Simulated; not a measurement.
# Ga2AsN: the cell at several levels of theory, part 2 of 2

The system is Ga2AsN, ordered on the zincblende lattice (Pmn2_1) with 8 atoms a cell, a generated structure that needn't be the ground state.

Plane waves.

### Step 3. r2SCAN: cell and atoms

It starts from the cell of step 2.

The input, input.yaml:

```yaml
crystal:
  lattice:
    - [3.6280574542, 0.0, 0.0]
    - [0.0, 7.407100157, 0.0]
    - [0.0, 0.0, 5.0235192999]
  atoms:
    - { symbol: "N", position: [0.0, 0.4034874669, -0.0054116908] }
    - { symbol: Ga, position: [0.5, 0.4077762142, 0.208067368] }
    - { symbol: "N", position: [0.5, 0.5965125331, 0.4945883092] }
    - { symbol: Ga, position: [0.0, 0.5922237858, 0.708067368] }
    - { symbol: As, position: [0.0, 0.8631374577, -0.0055844376] }
    - { symbol: Ga, position: [0.5, 0.8301714141, 0.3029287604] }
    - { symbol: As, position: [0.5, 0.1368625423, 0.4944155624] }
    - { symbol: Ga, position: [0.0, 0.1698285859, 0.8029287604] }
kpoints:
  mp_grid: { grid: [6, 4, 6] }
hamiltonian:
  xc: r2scan
scf:
  occupations: { method: fermi_dirac, width: 0.02 }
relax:
  f_tol: 0.005
  cell: {}
output:
  write_density: true
  write_potential: true
  elf: true
  volumetric_format: npy
```

The run is started by

```bash
dft run input.yaml --threads 2 --pin off --max-ram 29491MiB --backend cpu --events-out ev --progress --plain --runs-dir out
```

Log:

```text
Engine: dft, x86_64-unknown-linux-gnu
Pseudopotentials: kind: paw
Pseudopotential: N, paw, valence charge 5, recommended cutoff 500 eV (meta_gga), N.paw
Pseudopotential: Ga, paw, valence charge 13, recommended cutoff 500 eV (meta_gga), Ga.paw
Pseudopotential: As, paw, valence charge 15, recommended cutoff 500 eV (meta_gga), As.paw
Functional definition: r2SCAN
  parameter k0 = 0.174
  parameter k1 = 0.065
  parameter a1 = 4.9479
  exchange = r2scan_x(k0 = k0, k1 = k1, a1 = a1)
  correlation = r2scan_c
Crystal: 8 atoms, lattice volume = 134.999 Å³
Basis set: ecut = 500 eV, 3429 PW (Γ), exchange–correlation on 108×240×160 points (64 copies of the dense FFT grid, shifted against one another)
Bands: 56, of which v1, the nominal top of the filled ones, is band 46 counted from 1 (45 counted from 0)
Symmetry: 4 space group operations
Space group: Pmn21 (ITA 31), of the structure as read, at distance tolerance 5.1e-5 Å
k-points: 48 of 144 (time reversal used)
Non-local potential: N, projectors of the file, l = 0: 2, l = 1: 2, l = 2: 1
Non-local potential: Ga, projectors of the file, l = 0: 2, l = 1: 2, l = 2: 3, l = 3: 1
Non-local potential: As, projectors of the file, l = 0: 2, l = 1: 2, l = 2: 3, l = 3: 1
PAW form: soft (Blöchl's): semilocal exchange-correlation on the pseudo side does not see the compensation charge
PAW frozen core: N, regenerated for the run's functional (the file was generated under x = pbe(κ = 0.804, μ = 0.2195149727645171), c = pbe(β = 0.06672455060314922))
PAW frozen core: Ga, regenerated for the run's functional (the file was generated under x = pbe(κ = 0.804, μ = 0.2195149727645171), c = pbe(β = 0.06672455060314922))
PAW frozen core: As, regenerated for the run's functional (the file was generated under x = pbe(κ = 0.804, μ = 0.2195149727645171), c = pbe(β = 0.06672455060314922))
PAW one-centre angular grid: N, 302 points (default); XC on 160 Gauss nodes
PAW one-centre angular grid: Ga, 590 points (default); XC on 160 Gauss nodes
PAW one-centre angular grid: As, 590 points (default); XC on 160 Gauss nodes
Initial density: superposition of atomic densities (neutral atoms: chi_scale 0, normalization atom), corrected by the library's trained network
Initial wavefunctions: pseudopotential atomic-orbital guess
Functional: x = r2scan, c = r2scan; τ floored in thin density (d = 2e-4 eV/Å³)
SCF iter   1: F=—  HF=-25662.201331 eV  |F-HF|=—  |Δ(HF+E_count)|=         —  Δρ=9.99e-3  dr2=6.10e-2  dr2_τ=1.16e-1  ethr=1.77e-3  ⟨swp⟩=6.1  Hψ=10745  notcnv=0  defer=1
preconditioner: auto → Resta (q_TF=auto, 2.559 Å⁻¹)  ε∞=3.9  [insulator: Δε(μ)=0.057 eV  Ē_g=15.986 eV  σ=0.020 eV  W_gap=0.61  n_scr=40 (ndim 8)  ℏωp=27.1 eV  f_vac=0.011  D(μ)=0.43/eV (n_scr^D=0)  ε∞_Penn≈3.9]
SCF iter   2: F=—  HF=-25662.266012 eV  |F-HF|=—  |Δ(HF+E_count)|=   6.47e-2  Δρ=3.97e-3  dr2=1.65e-2  dr2_τ=5.35e-4  ethr=6.63e-5  ⟨swp⟩=3.0  Hψ=5890  notcnv=0  defer=191
SCF iter   3: F=—  HF=-25662.265030 eV  |F-HF|=—  |Δ(HF+E_count)|=   9.81e-4  Δρ=2.60e-3  dr2=4.98e-3  dr2_τ=1.75e-4  ethr=1.79e-5  ⟨swp⟩=2.5  Hψ=4109  notcnv=0  defer=191
SCF iter   4: F=—  HF=-25662.265043 eV  |F-HF|=—  |Δ(HF+E_count)|=   1.29e-5  Δρ=4.37e-4  dr2=3.22e-4  dr2_τ=6.69e-5  ethr=5.41e-6  ⟨swp⟩=2.3  Hψ=3561  notcnv=0  defer=191
SCF iter   5: F=—  HF=-25662.265032 eV  |F-HF|=—  |Δ(HF+E_count)|=   1.12e-5  Δρ=2.09e-4  dr2=3.87e-5  dr2_τ=2.38e-6  ethr=3.50e-7  ⟨swp⟩=2.0  Hψ=4699  notcnv=0  defer=191
SCF iter   6: F=—  HF=-25662.265061 eV  |F-HF|=—  |Δ(HF+E_count)|=   2.90e-5  Δρ=7.81e-5  dr2=1.10e-5  dr2_τ=5.97e-7  ethr=4.20e-8  ⟨swp⟩=2.5  Hψ=4511  notcnv=0  defer=191
SCF iter   7: F=—  HF=-25662.265059 eV  |F-HF|=—  |Δ(HF+E_count)|=   1.86e-6  Δρ=2.87e-5  dr2=1.59e-6  dr2_τ=2.87e-8  ethr=1.19e-8  ⟨swp⟩=2.0  Hψ=4695  notcnv=0  defer=191
SCF iter   8: F=-25662.265059 eV  HF=-25662.265059 eV  |F-HF|=5.40e-9  |Δ(HF+E_count)|=   1.02e-7  Δρ=7.93e-6  dr2=8.05e-8  dr2_τ=4.63e-9  ethr=1.09e-10  ⟨swp⟩=6.3  Hψ=16902  notcnv=0
SCF 1 converged in 8 iterations: F = -25662.265059 eV  dr2 = 8.05e-8
relax step   1: F+E_penalty+E_count = -25662.26505889 eV  Δ(F+E_penalty+E_count) = +0.000e0 eV  max|allowed force component| = 1.549e-1 eV/Å  Δτ_max = 0.0000 Å  P = -3.947 GPa  Ω = 134.999 Å³  (8 SCF iters, dr2 threshold 1.00e-7 eV, accepted)
Crystal: 8 atoms, lattice volume = 130.985 Å³
Basis set: ecut = 500 eV, 3321 PW (Γ), exchange–correlation on 108×240×160 points (64 copies of the dense FFT grid, shifted against one another)
Initial density: handed on by an earlier stage of this run
Initial wavefunctions: those handed on with the density
iter 1 solved again at ethr=8.69e-6 eV; its pass at ethr=3.10e-3 eV (dr2=8.00e-3 eV) is discarded
SCF iter   1: F=—  HF=-25662.296938 eV  |F-HF|=—  |Δ(HF+E_count)|=         —  Δρ=2.39e-3  dr2=8.05e-3  dr2_τ=1.43e-2  ethr=8.69e-6  ⟨swp⟩=2.4  Hψ=11565  notcnv=0
preconditioner: auto → Resta (q_TF=auto, 2.572 Å⁻¹)  ε∞=3.9  [insulator: Δε(μ)=0.061 eV  Ē_g=16.034 eV  σ=0.020 eV  W_gap=0.62  n_scr=38 (ndim 8)  ℏωp=27.5 eV  f_vac=0.007  D(μ)=0.29/eV (n_scr^D=0)  ε∞_Penn≈3.9]
SCF iter   2: F=—  HF=-25662.329048 eV  |F-HF|=—  |Δ(HF+E_count)|=   3.21e-2  Δρ=1.50e-3  dr2=3.71e-3  dr2_τ=2.91e-5  ethr=8.69e-6  ⟨swp⟩=3.0  Hψ=5281  notcnv=0
SCF iter   3: F=—  HF=-25662.328900 eV  |F-HF|=—  |Δ(HF+E_count)|=   1.48e-4  Δρ=6.46e-4  dr2=5.92e-4  dr2_τ=4.80e-5  ethr=4.04e-6  ⟨swp⟩=2.0  Hψ=4888  notcnv=0
SCF iter   4: F=—  HF=-25662.328714 eV  |F-HF|=—  |Δ(HF+E_count)|=   1.86e-4  Δρ=2.69e-4  dr2=8.32e-5  dr2_τ=1.03e-5  ethr=6.43e-7  ⟨swp⟩=2.0  Hψ=4416  notcnv=0
SCF iter   5: F=—  HF=-25662.328704 eV  |F-HF|=—  |Δ(HF+E_count)|=   1.00e-5  Δρ=1.06e-4  dr2=1.72e-5  dr2_τ=2.59e-7  ethr=9.04e-8  ⟨swp⟩=2.0  Hψ=4359  notcnv=0
SCF iter   6: F=—  HF=-25662.328707 eV  |F-HF|=—  |Δ(HF+E_count)|=   2.25e-6  Δρ=5.79e-5  dr2=4.18e-6  dr2_τ=1.59e-7  ethr=1.87e-8  ⟨swp⟩=3.0  Hψ=4917  notcnv=0
SCF iter   7: F=-25662.328706 eV  HF=-25662.328706 eV  |F-HF|=6.73e-8  |Δ(HF+E_count)|=   4.37e-7  Δρ=1.59e-5  dr2=3.35e-7  dr2_τ=2.86e-9  ethr=8.70e-10  ⟨swp⟩=6.9  Hψ=17260  notcnv=0
SCF 2 converged in 7 iterations: F = -25662.328706 eV  dr2 = 3.35e-7
relax step   2: F+E_penalty+E_count = -25662.32870606 eV  Δ(F+E_penalty+E_count) = -6.365e-2 eV  max|allowed force component| = 5.798e-2 eV/Å  Δτ_max = 0.0118 Å  P = -0.767 GPa  Ω = 130.985 Å³  energy of the carried Pulay correction = +1.478e-3 eV  (7 SCF iters, dr2 threshold 8.00e-7 eV, accepted)
Crystal: 8 atoms, lattice volume = 130.028 Å³
Basis set: ecut = 500 eV, 3301 PW (Γ), exchange–correlation on 108×240×160 points (64 copies of the dense FFT grid, shifted against one another)
iter 1 solved again at ethr=9.82e-7 eV; its pass at ethr=3.10e-3 eV (dr2=9.03e-4 eV) is discarded
SCF iter   1: F=—  HF=-25662.329168 eV  |F-HF|=—  |Δ(HF+E_count)|=         —  Δρ=8.11e-4  dr2=8.81e-4  dr2_τ=1.39e-3  ethr=9.82e-7  ⟨swp⟩=2.3  Hψ=11133  notcnv=0
preconditioner: auto → Resta (q_TF=auto, 2.575 Å⁻¹)  ε∞=4.0  [insulator: Δε(μ)=0.061 eV  Ē_g=16.069 eV  σ=0.020 eV  W_gap=0.63  n_scr=38 (ndim 8)  ℏωp=27.6 eV  f_vac=0.009  D(μ)=0.29/eV (n_scr^D=0)  ε∞_Penn≈4.0]
SCF iter   2: F=—  HF=-25662.331764 eV  |F-HF|=—  |Δ(HF+E_count)|=   2.60e-3  Δρ=5.01e-4  dr2=3.51e-4  dr2_τ=2.47e-6  ethr=9.58e-7  ⟨swp⟩=2.0  Hψ=4896  notcnv=0
SCF iter   3: F=—  HF=-25662.331762 eV  |F-HF|=—  |Δ(HF+E_count)|=   1.75e-6  Δρ=3.26e-4  dr2=1.61e-4  dr2_τ=1.85e-5  ethr=3.81e-7  ⟨swp⟩=2.0  Hψ=4417  notcnv=0
SCF iter   4: F=—  HF=-25662.331722 eV  |F-HF|=—  |Δ(HF+E_count)|=   3.95e-5  Δρ=7.48e-5  dr2=6.86e-6  dr2_τ=6.16e-7  ethr=1.75e-7  ⟨swp⟩=2.0  Hψ=4179  notcnv=0
SCF iter   5: F=—  HF=-25662.331724 eV  |F-HF|=—  |Δ(HF+E_count)|=   1.46e-6  Δρ=2.66e-5  dr2=1.11e-6  dr2_τ=2.26e-8  ethr=7.46e-9  ⟨swp⟩=2.1  Hψ=4155  notcnv=0
SCF iter   6: F=-25662.331724 eV  HF=-25662.331724 eV  |F-HF|=2.82e-7  |Δ(HF+E_count)|=   2.65e-7  Δρ=1.93e-5  dr2=3.27e-7  dr2_τ=2.58e-8  ethr=8.70e-10  ⟨swp⟩=8.5  Hψ=20431  notcnv=0
SCF 3 converged in 6 iterations: F = -25662.331724 eV  dr2 = 3.27e-7
relax step   3: F+E_penalty+E_count = -25662.33172379 eV  Δ(F+E_penalty+E_count) = -3.018e-3 eV  max|allowed force component| = 1.287e-2 eV/Å  Δτ_max = 0.0040 Å  P = +0.053 GPa  Ω = 130.028 Å³  energy of the carried Pulay correction = +1.837e-3 eV  (6 SCF iters, dr2 threshold 8.00e-7 eV, accepted)
[... 9 lines left out ...]
relax step   4: F+E_penalty+E_count = -25662.33180989 eV  Δ(F+E_penalty+E_count) = -8.610e-5 eV  max|allowed force component| = 5.299e-3 eV/Å  Δτ_max = 0.0022 Å  P = +0.017 GPa  Ω = 130.064 Å³  energy of the carried Pulay correction = +1.823e-3 eV  (5 SCF iters, dr2 threshold 8.13e-8 eV, accepted)
[... 9 lines left out ...]
relax step   5: F+E_penalty+E_count = -25662.33181480 eV  Δ(F+E_penalty+E_count) = -4.906e-6 eV  max|allowed force component| = 1.642e-3 eV/Å  Δτ_max = 0.0005 Å  P = -0.001 GPa  Ω = 130.081 Å³  energy of the carried Pulay correction = +1.817e-3 eV  (5 SCF iters, dr2 threshold 6.32e-9 eV, accepted)
Basis set: ecut = 500 eV, 3301 PW (Γ), exchange–correlation on 108×216×160 points (64 copies of the dense FFT grid, shifted against one another)
Initial wavefunctions: pseudopotential atomic-orbital guess (no wavefunctions were taken with the density)
iter 1 solved again at ethr=2.87e-8 eV; its pass at ethr=3.10e-3 eV (dr2=2.64e-5 eV) is discarded
SCF iter   1: F=—  HF=-25662.330139 eV  |F-HF|=—  |Δ(HF+E_count)|=         —  Δρ=5.91e-5  dr2=1.27e-6  dr2_τ=1.01e-6  ethr=2.87e-8  ⟨swp⟩=3.5  Hψ=17017  notcnv=0
preconditioner: auto → Resta (q_TF=auto, 2.575 Å⁻¹)  ε∞=4.0  [insulator: Δε(μ)=0.062 eV  Ē_g=16.064 eV  σ=0.020 eV  W_gap=0.63  n_scr=38 (ndim 8)  ℏωp=27.6 eV  f_vac=0.010  D(μ)=0.29/eV (n_scr^D=0)  ε∞_Penn≈4.0]
SCF iter   2: F=—  HF=-25662.330140 eV  |F-HF|=—  |Δ(HF+E_count)|=   1.30e-6  Δρ=4.20e-5  dr2=9.30e-7  dr2_τ=5.59e-8  ethr=1.38e-9  ⟨swp⟩=2.0  Hψ=4398  notcnv=0
SCF iter   3: F=—  HF=-25662.330140 eV  |F-HF|=—  |Δ(HF+E_count)|=   2.06e-7  Δρ=7.94e-6  dr2=4.17e-8  dr2_τ=1.13e-8  ethr=1.01e-9  ⟨swp⟩=2.0  Hψ=4345  notcnv=0
SCF iter   4: F=—  HF=-25662.330140 eV  |F-HF|=—  |Δ(HF+E_count)|=   7.90e-8  Δρ=1.98e-6  dr2=4.09e-9  dr2_τ=7.07e-10  ethr=4.53e-11  ⟨swp⟩=2.0  Hψ=4417  notcnv=0
SCF iter   5: F=—  HF=-25662.330140 eV  |F-HF|=—  |Δ(HF+E_count)|=   2.62e-9  Δρ=5.88e-7  dr2=2.30e-10  dr2_τ=2.27e-11  ethr=4.45e-12  ⟨swp⟩=2.0  Hψ=4416  notcnv=0
SCF iter   6: F=-25662.330140 eV  HF=-25662.330140 eV  |F-HF|=2.18e-11  |Δ(HF+E_count)|=   1.07e-9  Δρ=2.64e-7  dr2=3.68e-11  dr2_τ=1.79e-12  ethr=1.00e-12  ⟨swp⟩=6.0  Hψ=12504  notcnv=0
SCF 6 converged in 6 iterations: F = -25662.330140 eV  dr2 = 3.68e-11
relax step   6: F+E_penalty+E_count = -25662.33014028 eV  Δ(F+E_penalty+E_count) = +1.675e-3 eV  max|allowed force component| = 1.677e-3 eV/Å  Δτ_max = 0.0000 Å  P = -0.009 GPa  Ω = 130.081 Å³  stress off target by 1.13e-2 GPa  SCF on the basis re-selected at this cell (its energy is not comparable with the rows above)  (6 SCF iters)
basis re-selected at this cell: Δ(F+E_penalty+E_count) = +1.675e-3 eV, ΔP = -0.009 GPa vs the last step (what re-selecting the basis moved, of the pressure what is left beyond the Pulay correction that the steps carried, after the strain that the cell walked since its last selection, with what the two solves' SCF thresholds leave and, on support functions, any second-order correction that the steps lacked; it is no measure of the basis error at this ecutwfc). The dense FFT grid was sized anew with the basis: this SCF ran on 27×54×40 points, the steps before it on 27×60×40, so part of this shift can come from that change (see relax.cell in the input reference). This SCF's stress stands 1.13e-2 GPa from its target on what of the cell is left free (relax.cell.stress_tol is 5.00e-2 GPa) and its largest allowed force component is 1.68e-3 eV/Å (relax.f_tol is 5.00e-3 eV/Å): within both
SCF converged after 6 iterations
Free energy (F): -25662.330140 eV
Harris-Foulkes:  -25662.330140 eV  (|F-HF|=2.18e-11)
Internal energy: -25662.329760 eV  (E = F + TS)
E sigma→0 (E₀):  -25662.329950 eV
Entropy (-TS):   -0.000380 eV (-0.048 meV/atom)
Fermi energy:    10.345249 eV
--- Per-component energies (eV) ---
  E_band       = -647.115389
  E_kinetic    = 927.950152
  E_local      = -11362.265664  (includes V_loc(G=0)·N_el)
  E_nonlocal   = 466.061656
  E_hartree    = 5589.358280
  E_xc         = -516.328798
  E_vxc        = -574.395772  (∫ρ·V_xc dr)
  E_paw        = -11977.080995  (= ΣΔE_a)
  E_vpaw       = -1313.789086  (= ΣTr[D̂ρ^β])
  E_aug_tail   = -0.000149  (compensation charges beyond the density's cutoff)
  E_vtau       = 30.606871  (kinetic-family band-sum trace: ∫τ·v_τ [+ j·A + Jᵃ·Aᵃ] dr)
  E_ewald      = -8784.438018
  E_core_change = -5.586224  (= ΣΔE_core)
  E_smearing   = -0.000380  (= −TS)
  E_closure    = 0.000000  (closes the sum)
  Σ components = -25662.330140   (vs F -25662.330140, Δ=0.00e0)
--- Forces (eV/Å), atoms counted from 1 ---
  atom   1  N     -0.00000000     0.00167673    -0.00109524
  atom   2  Ga    -0.00000000     0.00083558     0.00104179
  atom   3  N     -0.00000000    -0.00167673    -0.00109524
  atom   4  Ga    -0.00000000    -0.00083558     0.00104179
  atom   5  As     0.00000000    -0.00071735    -0.00021186
  atom   6  Ga     0.00000000     0.00098785     0.00025836
  atom   7  As    -0.00000000     0.00071735    -0.00021186
  atom   8  Ga     0.00000000    -0.00098785     0.00025836
  max |Σ_I F_I| component: 1.39e-5 eV/Å
--- Stress (GPa, compression-positive) ---
       -0.009166      -0.000000      -0.000000
       -0.000000      -0.007998       0.000000
       -0.000000       0.000000      -0.011265
  P = ⅓ Tr σ = -0.0095 GPa (-0.095 kbar)
--- Band table (eV; the first three rows and the last of 48) ---
  k-point 0: bands = ["-26.0080", "-26.0055", "-26.0044", "-26.0040", "-25.9872", "-25.9847", "-25.9690", "-25.9680", "-25.9680", "-25.9664", "-7.5632", "-7.2529", "-6.0024", "-5.9558", "-5.9217", "-5.8818", "-5.8389", "-5.8317", "-5.8122", "-5.7848", "-5.7706", "-5.7282", "-5.6660", "-5.6022", "-5.6013", "-5.5799", "-5.5452", "-5.5069", "-5.4980", "-5.4755", "-5.3779", "-4.3801", "-3.0923", "-1.5876", "2.3788", "3.3582", "3.4484", "5.3576", "5.4800", "5.5223", "6.0386", "6.8801", "8.6270", "8.6617", "8.7575", "9.7846", "10.2418", "10.7165", "12.1612", "14.2241", "14.3619", "14.6283", "15.1448", "15.7855", "16.1716", "16.6096"]
  k-point 1: bands = ["-26.0078", "-26.0054", "-26.0048", "-26.0040", "-25.9871", "-25.9848", "-25.9689", "-25.9680", "-25.9678", "-25.9664", "-7.5332", "-7.2666", "-6.0015", "-5.9489", "-5.9291", "-5.8774", "-5.8499", "-5.8358", "-5.7958", "-5.7842", "-5.7689", "-5.7222", "-5.6669", "-5.6048", "-5.6008", "-5.5825", "-5.5421", "-5.5099", "-5.4959", "-5.4766", "-5.3285", "-4.4318", "-3.0035", "-1.7782", "2.6000", "2.9292", "2.9915", "5.4641", "5.8844", "6.1286", "6.4418", "6.7964", "7.6090", "8.5188", "8.8336", "10.0784", "10.8252", "10.9102", "12.2531", "13.9041", "13.9425", "14.4706", "15.1117", "15.8567", "16.2443", "16.8852"]
  k-point 2: bands = ["-26.0073", "-26.0055", "-26.0050", "-26.0042", "-25.9866", "-25.9854", "-25.9687", "-25.9682", "-25.9675", "-25.9667", "-7.4593", "-7.3080", "-5.9943", "-5.9506", "-5.9301", "-5.8747", "-5.8663", "-5.8430", "-5.7813", "-5.7697", "-5.7613", "-5.7171", "-5.6613", "-5.6185", "-5.5973", "-5.5879", "-5.5348", "-5.5174", "-5.4909", "-5.4798", "-5.1652", "-4.6108", "-2.7688", "-2.1345", "2.0830", "2.2048", "3.7429", "5.7575", "6.0451", "6.4422", "6.5425", "6.8934", "7.5272", "8.3887", "9.0454", "9.7219", "11.1145", "12.0221", "12.4088", "13.1042", "13.6838", "13.9679", "15.7019", "15.8096", "16.3024", "16.3281"]
  k-point 47: bands = ["-26.0062", "-26.0062", "-26.0043", "-26.0043", "-25.9875", "-25.9875", "-25.9686", "-25.9686", "-25.9624", "-25.9624", "-7.2673", "-7.2673", "-5.9520", "-5.9520", "-5.8907", "-5.8907", "-5.8427", "-5.8427", "-5.7934", "-5.7934", "-5.7416", "-5.7416", "-5.6200", "-5.6200", "-5.5764", "-5.5764", "-5.5179", "-5.5179", "-5.5008", "-5.5008", "-4.4212", "-4.4212", "-1.2127", "-1.2127", "1.9527", "1.9527", "2.8513", "2.8513", "5.1224", "5.1224", "5.7596", "5.7596", "6.6904", "6.6904", "7.5290", "7.5290", "13.1808", "13.1808", "13.7923", "13.7923", "14.0525", "14.0525", "16.1536", "16.1536", "16.2577", "16.2577"]
--- Relaxed structure (5 steps of the walk, 5 accepted, 1 SCFs on fresh bases) ---
  F+E_penalty+E_count = -25662.33014028 eV   max|allowed force component| = 1.677e-3 eV/Å   (the final SCF, on the basis selected at the relaxed cell)
  cell:  # Å, volume = 130.0807 Å³
    - [3.5900792907152823, 4.052205505473843e-33, -1.4211873368207148e-17]
    - [8.27304760597018e-33, 7.308151281056886, 6.926070317183016e-33]
    - [-1.9678194475744867e-17, 4.697283305660774e-33, 4.957941414051623]
  atoms:
    - { symbol: N, position: [3.247755026625071e-20, 0.4030271765034154, -0.005270843717456678] }
    - { symbol: Ga, position: [0.5, 0.40779378020122004, 0.207522061740651] }
    - { symbol: N, position: [0.5, 0.5969728234965843, 0.49472915628254344] }
    - { symbol: Ga, position: [-1.257407049454595e-19, 0.59220621979878, 0.7075220617406512] }
    - { symbol: As, position: [1.8187552579747309e-19, 0.861968416978658, -0.004795688541508767] }
    - { symbol: Ga, position: [0.5, 0.8315463073167588, 0.3025444705183145] }
    - { symbol: As, position: [0.5, 0.13803158302134208, 0.4952043114584912] }
    - { symbol: Ga, position: [-8.861237111826468e-20, 0.16845369268324126, 0.8025444705183147] }
```

Wall time 2.6 min (2 threads of AMD EPYC 7R13 (Zen 3), shared host); peak memory 0.98 GiB.

Step by step:

```csv
step,energy change (meV/atom),largest force (eV/Å),pressure (GPa),volume (Å³/atom)
1,0.0,0.1549,-3.95,16.875
2,-8.0,0.0580,-0.77,16.373
3,-8.3,0.0129,0.05,16.253
4,-8.3,0.0053,0.02,16.258
5,-8.3,0.0016,0.00,16.260
6,-8.1,0.0017,-0.01,16.260
```

Step 6 solves the same cell on a plane-wave basis chosen anew, so the energy can jump there without a move.

The table lists every geometry solved, with passes on a fresh basis, whose energies don't compare exactly with the rows above.

|  | before | after | change |
| --- | --- | --- | --- |
| a (Å) | 3.628 | 3.590 | -1.05 % |
| b (Å) | 7.407 | 7.308 | -1.34 % |
| c (Å) | 5.024 | 4.958 | -1.31 % |
| volume (Å³/atom) | 16.875 | 16.260 | -3.64 % |
| shortest distance (Å) | 1.981 | 1.961 | -0.97 % |
| space group | Pmn2_1 | Pmn2_1 | same |

### Step 4. All levels compared

The summary covers parts 1 to 2.

| level | a (Å) | b (Å) | c (Å) | volume (Å³/atom) | space group | SCF geometries |
| --- | --- | --- | --- | --- | --- | --- |
| PBE | 3.628 | 7.407 | 5.024 | 16.875 | Pmn2_1 | 11 |
| r2SCAN | 3.590 | 7.308 | 4.958 | 16.260 | Pmn2_1 | 6 |

In words: From the start to the first minimum the volume moved by +18.7 %. The volume runs from r2SCAN (least) to PBE (most), a spread of 3.8 %, or 1.2 % in length if all axes shared it alike.
